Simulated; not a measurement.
# CuI (rocksalt type): Wannier inputs, tried as typed

Which of these Wannier inputs for CuI (rocksalt type) end well? Each is run as it stands.

Method: plane waves, PAW; the settings change from run to run, as each input shows.

5 further runs of the same task are left out: 5 that didn't finish.

## Step 1: Starting point

Symmetry: Fm-3m, No. 225, cubic system. The conventional cell has a = 5.712 Å, b = 5.712 Å, c = 5.712 Å, α = 90.00°, β = 90.00°, γ = 90.00°. Cu (site symmetry m-3m) has 6 I at 2.86 Å as nearest neighbours. I (site symmetry m-3m) has 6 Cu at 2.86 Å as nearest neighbours.

As a file:

```
CELL_PARAMETERS angstrom
0.00000 2.85611 2.85611
2.85611 0.00000 2.85611
2.85611 2.85611 0.00000
ATOMIC_POSITIONS crystal
Cu 0.00000 0.00000 0.00000
I 0.50000 0.50000 0.50000
```

The cell was relaxed beforehand with r2SCAN; those runs aren't shown. No spin polarisation is used; should the compound be magnetic, its bands and low-energy spectrum would differ. No run includes spin-orbit coupling, which matters for I.

## Step 2: Input 1

File input.yaml:

```yaml
crystal:
  lattice:
    - [0.0, 2.8561104037, 2.8561104037]
    - [2.8561104037, 0.0, 2.8561104037]
    - [2.8561104037, 2.8561104037, 0.0]
  atoms:
    - { symbol: Cu, position: [0.0, 0.0, 0.0] }
    - { symbol: I, position: [0.5, 0.5, 0.5] }
kpoints:
  mp_grid: { grid: [6, 6, 6] }
  band_path:
    path:
      - [[0.0, 0.0, 0.0], [0.5, -7.555989153079e-36, 0.5], [0.625, 0.25, 0.625]]
      - [[0.375, 0.375, 0.75], [0.0, 0.0, 0.0], [0.5, 0.5, 0.5], [0.5, 0.25, 0.75], [0.5, -7.555989153079e-36, 0.5]]
    npoints: 10
hamiltonian:
  xc: pbe
scf:
  occupations: { method: fermi_dirac, width: 0.02 }
  n_extra_bands: 8
output:
  forces: false
  stress: false
  eigenvalues: true
  wannier:
    kmesh: [6, 6, 6]
    projections: [{ species: Cu, l: d, shell: 3 }, { species: I, l: p, shell: 5 }]
    minimise: true
    write_hr: true
    conv_tol: 1.0e-08
    max_iter: 3000
    disentanglement: { window: [0.74, 19.74], frozen_window: [4.74, 11.74] }
```

The run is started by

```console
dft run input.yaml --threads 4 --pin off --max-ram 3686MiB --backend cpu --events-out ev --progress --plain --runs-dir out
```

The log of the run:

```text
Warning: RAYON_NUM_THREADS=4 ignored (pool sized by the plan → 4); use --threads N
scf.n_extra_bands = 8 over 18 filled bands (N_el = 36.0): the run solves 26 bands
Engine: dft, aarch64-unknown-linux-gnu
Pseudopotentials: kind: paw
Pseudopotential: Cu, paw, valence charge 19, recommended cutoff 420 eV (normal), Cu.paw
Pseudopotential: I, paw, valence charge 17, recommended cutoff 420 eV (normal), I.paw
Functional definition: PBE
  parameter kappa = 0.804
  parameter beta = 0.06672455060314922
  exchange = pbe_x(kappa = kappa, mu = beta*pi^2/3)
  correlation = pbe_c(beta = beta)
Crystal: 2 atoms, lattice volume = 46.597 Å³
Basis set: ecut = 420 eV, 941 PW (Γ)
Bands: 26, of which v1, the nominal top of the filled ones, is band 18 counted from 1 (17 counted from 0)
Symmetry: 48 space group operations
Space group: Fm-3m (ITA 225), of the structure as read, at distance tolerance 3.6e-5 Å
k-points: 16 of 216
Non-local potential: Cu, projectors of the file, l = 0: 3, l = 1: 2, l = 2: 3, l = 3: 1
Non-local potential: I, projectors of the file, l = 0: 2, l = 1: 2, l = 2: 2, l = 3: 2
PAW form: soft (Blöchl's): semilocal exchange-correlation on the pseudo side does not see the compensation charge
PAW one-centre angular grid: Cu, 590 points (default); XC on 64 Gauss nodes
PAW one-centre angular grid: I, 590 points (default); XC on 64 Gauss nodes
Initial density: superposition of atomic densities (neutral atoms: chi_scale 0, normalization atom), corrected by the library's trained network
Initial wavefunctions: pseudopotential atomic-orbital guess
Functional: x = pbe(κ = 0.804, μ = 0.2195149727645171), c = pbe(β = 0.06672455060314922)
SCF iter   1: F=—  HF=-14137.897771 eV  |F-HF|=—  |Δ(HF+E_count)|=         —  Δρ=1.12e-3  dr2=7.83e-4  ethr=1.77e-3  ⟨swp⟩=5.9  Hψ=2008  notcnv=0  defer=1
preconditioner: auto → none  [insulator: Δε(μ)=0.674 eV  Ē_g=12.088 eV  σ=0.020 eV  W_gap=0.63  n_scr=14 (ndim 8)  ℏωp=23.1 eV  f_vac=0.023  D(μ)=0.89/eV (n_scr^D=0)  ε∞_Penn≈4.6]
SCF iter   2: F=—  HF=-14137.896771 eV  |F-HF|=—  |Δ(HF+E_count)|=   1.00e-3  Δρ=9.98e-4  dr2=2.64e-4  ethr=2.17e-6  ⟨swp⟩=2.3  Hψ=878  notcnv=0  defer=43
SCF iter   3: F=—  HF=-14137.896838 eV  |F-HF|=—  |Δ(HF+E_count)|=   6.74e-5  Δρ=8.91e-4  dr2=2.28e-4  ethr=7.34e-7  ⟨swp⟩=2.3  Hψ=729  notcnv=0  defer=43
SCF iter   4: F=—  HF=-14137.896787 eV  |F-HF|=—  |Δ(HF+E_count)|=   5.15e-5  Δρ=2.04e-4  dr2=6.99e-6  ethr=6.35e-7  ⟨swp⟩=2.0  Hψ=464  notcnv=0  defer=43
SCF iter   5: F=—  HF=-14137.896815 eV  |F-HF|=—  |Δ(HF+E_count)|=   2.82e-5  Δρ=3.01e-5  dr2=2.31e-7  ethr=1.94e-8  ⟨swp⟩=2.0  Hψ=516  notcnv=0  defer=43
SCF iter   6: F=-14137.896815 eV  HF=-14137.896815 eV  |F-HF|=4.73e-11  |Δ(HF+E_count)|=   3.12e-7  Δρ=3.15e-6  dr2=2.40e-9  ethr=2.78e-10  ⟨swp⟩=6.8  Hψ=1544  notcnv=0
SCF 1 converged in 6 iterations: F = -14137.896815 eV  dr2 = 2.40e-9
NSCF: frozen V_eff on 62 k-points
NSCF: frozen V_eff on 19 k-points
the Wannier pass solved 19 of the 216 points of its mesh, and has the states at the others by symmetry: states obtained by the crystal's operations at points that were solved too leave a residual of 4.94e-13 eV (read by the count's bands and the next), within 4.17e-6 eV
NSCF: frozen V_eff on 19 k-points
the Wannier pass solved 19 of the 216 points of its mesh, and has the states at the others by symmetry: states obtained by the crystal's operations at points that were solved too leave a residual of 3.28e-13 eV (read by the count's bands and the next), within 4.17e-6 eV
SCF converged after 6 iterations
Free energy (F): -14137.896815 eV
Harris-Foulkes:  -14137.896815 eV  (|F-HF|=4.73e-11)
Internal energy: -14137.895764 eV  (E = F + TS)
E sigma→0 (E₀):  -14137.896290 eV
Entropy (-TS):   -0.001051 eV (-0.526 meV/atom)
Fermi energy:    10.754032 eV
--- Per-component energies (eV) ---
  E_band       = -773.442272
  E_kinetic    = 489.758429
  E_local      = -6739.321387  (includes V_loc(G=0)·N_el)
  E_nonlocal   = 315.873903
  E_hartree    = 3148.586721
  E_xc         = -215.152206
  E_vxc        = -240.928206  (∫ρ·V_xc dr)
  E_paw        = -6494.076787  (= ΣΔE_a)
  E_vpaw       = -896.001465  (= ΣTr[D̂ρ^β])
  E_aug_tail   = 0.000289  (compensation charges beyond the density's cutoff)
  E_ewald      = -4643.564726
  E_smearing   = -0.001051  (= −TS)
  E_closure    = 0.000000  (closes the sum)
  Σ components = -14137.896815   (vs F -14137.896815, Δ=0.00e0)
--- Band table (eV; the first three rows and the last of 16) ---
  k-point 0: bands = ["-100.7379", "-58.1572", "-58.1572", "-58.1572", "-34.9454", "-34.9454", "-34.9454", "-34.9452", "-34.9452", "-3.5876", "8.7594", "8.7594", "8.7793", "8.7793", "8.7793", "8.9262", "8.9262", "8.9262", "11.6450", "18.1516", "18.1516", "18.1516", "19.4002", "19.4002", "19.4002", "19.7247"]
  k-point 1: bands = ["-100.7378", "-58.1572", "-58.1572", "-58.1572", "-34.9453", "-34.9453", "-34.9453", "-34.9450", "-34.9450", "-3.3836", "7.1322", "8.0011", "8.0011", "8.8310", "8.8310", "8.9602", "9.7303", "9.7303", "13.0915", "16.8374", "17.3929", "17.3929", "19.0380", "19.0382", "19.0382", "22.1223"]
  k-point 2: bands = ["-100.7378", "-58.1573", "-58.1572", "-58.1572", "-34.9454", "-34.9454", "-34.9450", "-34.9444", "-34.9444", "-2.9064", "5.1314", "7.4128", "7.4128", "8.9442", "8.9442", "9.0399", "10.4406", "10.4406", "13.7547", "15.8008", "15.8008", "16.4041", "19.6727", "20.6564", "20.6564", "26.1556"]
  k-point 15: bands = ["-100.7378", "-58.1573", "-58.1572", "-58.1572", "-34.9454", "-34.9453", "-34.9445", "-34.9442", "-34.9437", "-2.3639", "5.5692", "6.4400", "6.5124", "8.9103", "9.0551", "9.0792", "9.0819", "9.1620", "12.2936", "16.3035", "17.3342", "19.0716", "21.3922", "22.9406", "24.8135", "25.2654"]
WARN: one of the run's output files is refused, and neither it nor the files that depend on it are written in full: <dir> frozen window holds 9 > num_wann = 8 bands at ik = 0 (ik counts from 0, the k-points of the .win, .mmn and .eig files from 1)
Error: frozen window holds 9 > num_wann = 8 bands at ik = 0 (ik counts from 0, the k-points of the .win, .mmn and .eig files from 1)
```

Wall time 5.4 s (4 threads of Arm Neoverse N1, shared host); peak memory 0.41 GiB.

Diagnosis: The run stopped with an error. The frozen window holds more states than there are functions. Fix: project on all shells that make up the frozen bands, or narrow the frozen window.

## Step 3: Input 2

input.yaml: that of step 2 with these lines changed.

```diff
@@ -19,3 +19,3 @@
   occupations: { method: fermi_dirac, width: 0.02 }
-  n_extra_bands: 8
+  n_extra_bands: 6
 output:
@@ -26,3 +26,3 @@
     kmesh: [6, 6, 6]
-    projections: [{ species: Cu, l: d, shell: 3 }, { species: I, l: p, shell: 5 }]
+    projections: [{ species: Si, l: p }]
     minimise: true
@@ -30,3 +30,2 @@
     conv_tol: 1.0e-08
-    max_iter: 3000
-    disentanglement: { window: [0.74, 19.74], frozen_window: [4.74, 11.74] }
+    max_iter: 1000
```

The run is started by

```console
dft run input.yaml --threads 4 --pin off --max-ram 3686MiB --backend cpu --events-out ev --progress --plain --runs-dir out
```

The log of the run:

```text
Error: inconsistent input (output.wannier.projections[].species, crystal.atoms): output.wannier: Si is not a species of this cell
```

It took 0.08 s on 4 threads of Arm Neoverse N1, shared host; peak memory 0.078 GiB.

Diagnosis: Refused before any calculation. The projections name an element that isn't in the cell. Cure: name an element of the cell.

## Step 4: How the runs ended

| input | settings | ended | fault | time |
| --- | --- | --- | --- | --- |
| 1 | PBE, 8 functions, 6×6×6, window 0.74 to 19.74 eV, frozen 4.74 to 11.74 eV | stopped by an error | the frozen window holds more states than there are functions | 5.4 s |
| 2 | PBE, 0 functions, 6×6×6 | refused | the projections name an element that isn't in the cell | 0.08 s |

**Reading.** 1 stopped by an error, 1 refused. No run passed without a fault or warning, so no result is quoted.
